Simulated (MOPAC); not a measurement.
**C2H10BPS (SMILES C[S+](C)[BH2-]P): levels of theory compared**

Aim: a comparison of 4 runs (MNDO, PM6, PM6-D3H4, PM7) of C2H10BPS. 

Program for the calculation: MOPAC 23.2.5.

## (1) The structure to begin with

C2H10BPS has 15 atoms, charge 0, and is taken as a singlet. As SMILES, `C[S+](C)[BH2-]P`. The shape is that of a GFN2-xTB optimisation. This is one conformer, not always the lowest.

Bond lengths: C1–S2 1.818 Å, S2–C3 1.817 Å, S2–B4 1.990 Å, B4–P5 1.969 Å, C1–H6 1.086 Å, C1–H7 1.086 Å, C1–H8 1.088 Å, C3–H9 1.086 Å, C3–H10 1.085 Å, C3–H11 1.088 Å, B4–H12 1.185 Å, B4–H13 1.183 Å, P5–H14 1.385 Å, P5–H15 1.379 Å. Some angles: C1–S2–C3 98.5°, C1–S2–B4 102.4°, C3–S2–B4 101.8°, S2–B4–P5 108.0°, S2–C1–H6 107.3°, S2–C1–H7 109.0°, S2–C1–H8 109.1°, S2–C3–H9 109.0°, S2–C3–H10 107.2°, S2–C3–H11 109.0°.

## (2) Energy and gradient at MNDO (run 1)

Input file c2h10bps.mop:

```
MNDO 1SCF BONDS DISP GRADIENTS AUX(PRECISION=6) THREADS=1
C2H10BPS

C -0.372710 1 -1.749470 1 -0.078680 1
S 0.470210 1 -0.488010 1 -1.080460 1
C 1.888800 1 -0.179700 1 0.011480 1
B -0.647210 1 1.127140 1 -0.762010 1
P -0.968580 1 1.270590 1 1.175690 1
H -1.304230 1 -1.990260 1 -0.581390 1
H 0.256480 1 -2.632020 1 -0.018220 1
H -0.575720 1 -1.342060 1 0.909150 1
H 2.435150 1 -1.107390 1 0.152430 1
H 2.519720 1 0.552640 1 -0.482260 1
H 1.527520 1 0.215620 1 0.958720 1
H 0.045940 1 2.008030 1 -1.147680 1
H -1.617870 1 0.932120 1 -1.409090 1
H -2.270500 1 0.798280 1 1.207220 1
H -1.386990 1 2.584490 1 1.145070 1
```

Launch:

```console
$ mopac c2h10bps.mop
```

c2h10bps.out:

```text
MOPAC v23.2.5
MNDO CALCULATION RESULTS
[...]
           Empirical Formula: C2 H10 S B P  =    15 atoms
      MOLECULAR POINT GROUP   :   C1
[...]
     SCF FIELD WAS ACHIEVED
[...]
                              SUM =        -10.26053 KCAL/MOL = FINAL HEAT OF FORMATION
          TOTAL ENERGY            =       -853.25267 EV
          ELECTRONIC ENERGY       =      -3229.95017 EV
          CORE-CORE REPULSION     =       2376.69750 EV
          COSMO AREA              =        146.03 SQUARE ANGSTROMS
          COSMO VOLUME            =        144.60 CUBIC ANGSTROMS
          GRADIENT NORM           =        129.83657          =       33.52366 PER ATOM
          IONIZATION POTENTIAL    =          9.898070 EV
          HOMO LUMO ENERGIES (EV) =         -9.898  0.225
          NO. OF FILLED LEVELS    =         16
          MOLECULAR WEIGHT        =        107.9448         POINT GROUP:  C1
[...]
 DIPOLE           X         Y         Z       TOTAL
 POINT-CHG.     3.543    -4.387    -0.475     5.659
 HYBRID        -1.438     0.570     0.101     1.550
 SUM            2.106    -3.816    -0.374     4.375
[...]
 * JOB ENDED NORMALLY *
[...]
```

Wall time 0.04 s (1 thread of Arm Neoverse N1, shared host).

## (3) Energy and forces at PM6 (run 2)

Input file calc.mop:

```
PM6 1SCF BONDS GRADIENTS DISP AUX(PRECISION=6) THREADS=1
C2H10BPS, PM6

C     -0.372710 1    -1.749470 1    -0.078680 1
S      0.470210 1    -0.488010 1    -1.080460 1
C      1.888800 1    -0.179700 1     0.011480 1
B     -0.647210 1     1.127140 1    -0.762010 1
P     -0.968580 1     1.270590 1     1.175690 1
H     -1.304230 1    -1.990260 1    -0.581390 1
H      0.256480 1    -2.632020 1    -0.018220 1
H     -0.575720 1    -1.342060 1     0.909150 1
H      2.435150 1    -1.107390 1     0.152430 1
H      2.519720 1     0.552640 1    -0.482260 1
H      1.527520 1     0.215620 1     0.958720 1
H      0.045940 1     2.008030 1    -1.147680 1
H     -1.617870 1     0.932120 1    -1.409090 1
H     -2.270500 1     0.798280 1     1.207220 1
H     -1.386990 1     2.584490 1     1.145070 1
```

Launch:

```console
$ mopac calc.mop
```

calc.out:

```text
MOPAC v23.2.5
PM6 CALCULATION RESULTS
[...]
           Empirical Formula: C2 H10 S B P  =    15 atoms
      MOLECULAR POINT GROUP   :   C1
[...]
     SCF FIELD WAS ACHIEVED
[...]
                              SUM =         11.75320 KCAL/MOL = FINAL HEAT OF FORMATION
          TOTAL ENERGY            =       -752.76617 EV
          ELECTRONIC ENERGY       =      -3097.65449 EV
          CORE-CORE REPULSION     =       2344.88832 EV
          COSMO AREA              =        146.03 SQUARE ANGSTROMS
          COSMO VOLUME            =        144.60 CUBIC ANGSTROMS
          GRADIENT NORM           =        134.39042          =       34.69946 PER ATOM
          IONIZATION POTENTIAL    =          8.852098 EV
          HOMO LUMO ENERGIES (EV) =         -8.852  0.011
          NO. OF FILLED LEVELS    =         16
          MOLECULAR WEIGHT        =        107.9448         POINT GROUP:  C1
[...]
 DIPOLE           X         Y         Z       TOTAL
 POINT-CHG.     2.809    -3.848    -0.160     4.767
 HYBRID        -1.190     0.449    -0.299     1.306
 SUM            1.619    -3.399    -0.459     3.793
[...]
 * JOB ENDED NORMALLY *
[...]
```

It took 0.04 s on 1 thread of Arm Neoverse N1, shared host.

Run 3 isn't shown in full; the table further down has it.

## (4) Energy and forces at PM7 (run 4)

Input file job.mop:

```
PM7 1SCF DISP GRADIENTS BONDS AUX(PRECISION=9) THREADS=1
C2H10BPS, PM7

C -0.372710 1 -1.749470 1 -0.078680 1
S 0.470210 1 -0.488010 1 -1.080460 1
C 1.888800 1 -0.179700 1 0.011480 1
B -0.647210 1 1.127140 1 -0.762010 1
P -0.968580 1 1.270590 1 1.175690 1
H -1.304230 1 -1.990260 1 -0.581390 1
H 0.256480 1 -2.632020 1 -0.018220 1
H -0.575720 1 -1.342060 1 0.909150 1
H 2.435150 1 -1.107390 1 0.152430 1
H 2.519720 1 0.552640 1 -0.482260 1
H 1.527520 1 0.215620 1 0.958720 1
H 0.045940 1 2.008030 1 -1.147680 1
H -1.617870 1 0.932120 1 -1.409090 1
H -2.270500 1 0.798280 1 1.207220 1
H -1.386990 1 2.584490 1 1.145070 1
```

Launch:

```console
$ mopac job.mop
```

job.out:

```text
MOPAC v23.2.5
PM7 CALCULATION RESULTS
[...]
           Empirical Formula: C2 H10 S B P  =    15 atoms
      MOLECULAR POINT GROUP   :   C1
[...]
     SCF FIELD WAS ACHIEVED
[...]
                              SUM =         -4.37173 KCAL/MOL = FINAL HEAT OF FORMATION
          TOTAL ENERGY            =       -789.22295 EV
          ELECTRONIC ENERGY       =      -2988.19221 EV
          CORE-CORE REPULSION     =       2198.96926 EV
          COSMO AREA              =        146.03 SQUARE ANGSTROMS
          COSMO VOLUME            =        144.60 CUBIC ANGSTROMS
          GRADIENT NORM           =        152.38124          =       39.34467 PER ATOM
          IONIZATION POTENTIAL    =         10.132232 EV
          HOMO LUMO ENERGIES (EV) =        -10.132 -1.429
          NO. OF FILLED LEVELS    =         16
          MOLECULAR WEIGHT        =        107.9448         POINT GROUP:  C1
[...]
 DIPOLE           X         Y         Z       TOTAL
 POINT-CHG.     2.785    -4.494    -3.340     6.254
 HYBRID        -0.449     0.088     1.314     1.392
 SUM            2.336    -4.406    -2.026     5.383
[...]
 * JOB ENDED NORMALLY *
[...]
```

It took 0.04 s on 1 thread of Arm Neoverse N1, shared host.

## (5) The series

```tsv
run	level	heat of formation (kcal/mol)	dipole moment (D)	HOMO energy (eV)	LUMO energy (eV)	wall time
1	MNDO	-10.26	4.37	-9.90	0.23	0.04 s
2	PM6	11.75	3.79	-8.85	0.01	0.04 s
3	PM6-D3H4	22.55	3.79	-8.85	0.01	0.06 s
4	PM7	-4.37	5.38	-10.13	-1.43	0.04 s
```

## (6) Outcome

```
                                        quantity          value
                             run 4: total energy   -29.00341 Eh
                            run 4: dipole moment         5.38 D
                              run 4: HOMO energy      -10.13 eV
                              run 4: LUMO energy       -1.43 eV
                            run 4: HOMO–LUMO gap        8.70 eV
                        run 4: dispersion energy   -4.53 kJ/mol
run 4: heat of formation at this unrelaxed shape  -4.4 kcal/mol
                 run 4: largest force on an atom     3.861 eV/Å
```

The dipole moment runs from 3.79 D (PM6) to 5.38 D (PM7). The HOMO–LUMO gap runs from 8.70 eV (PM7) to 10.12 eV (MNDO). All runs together took 0.18 s, the longest 0.06 s.
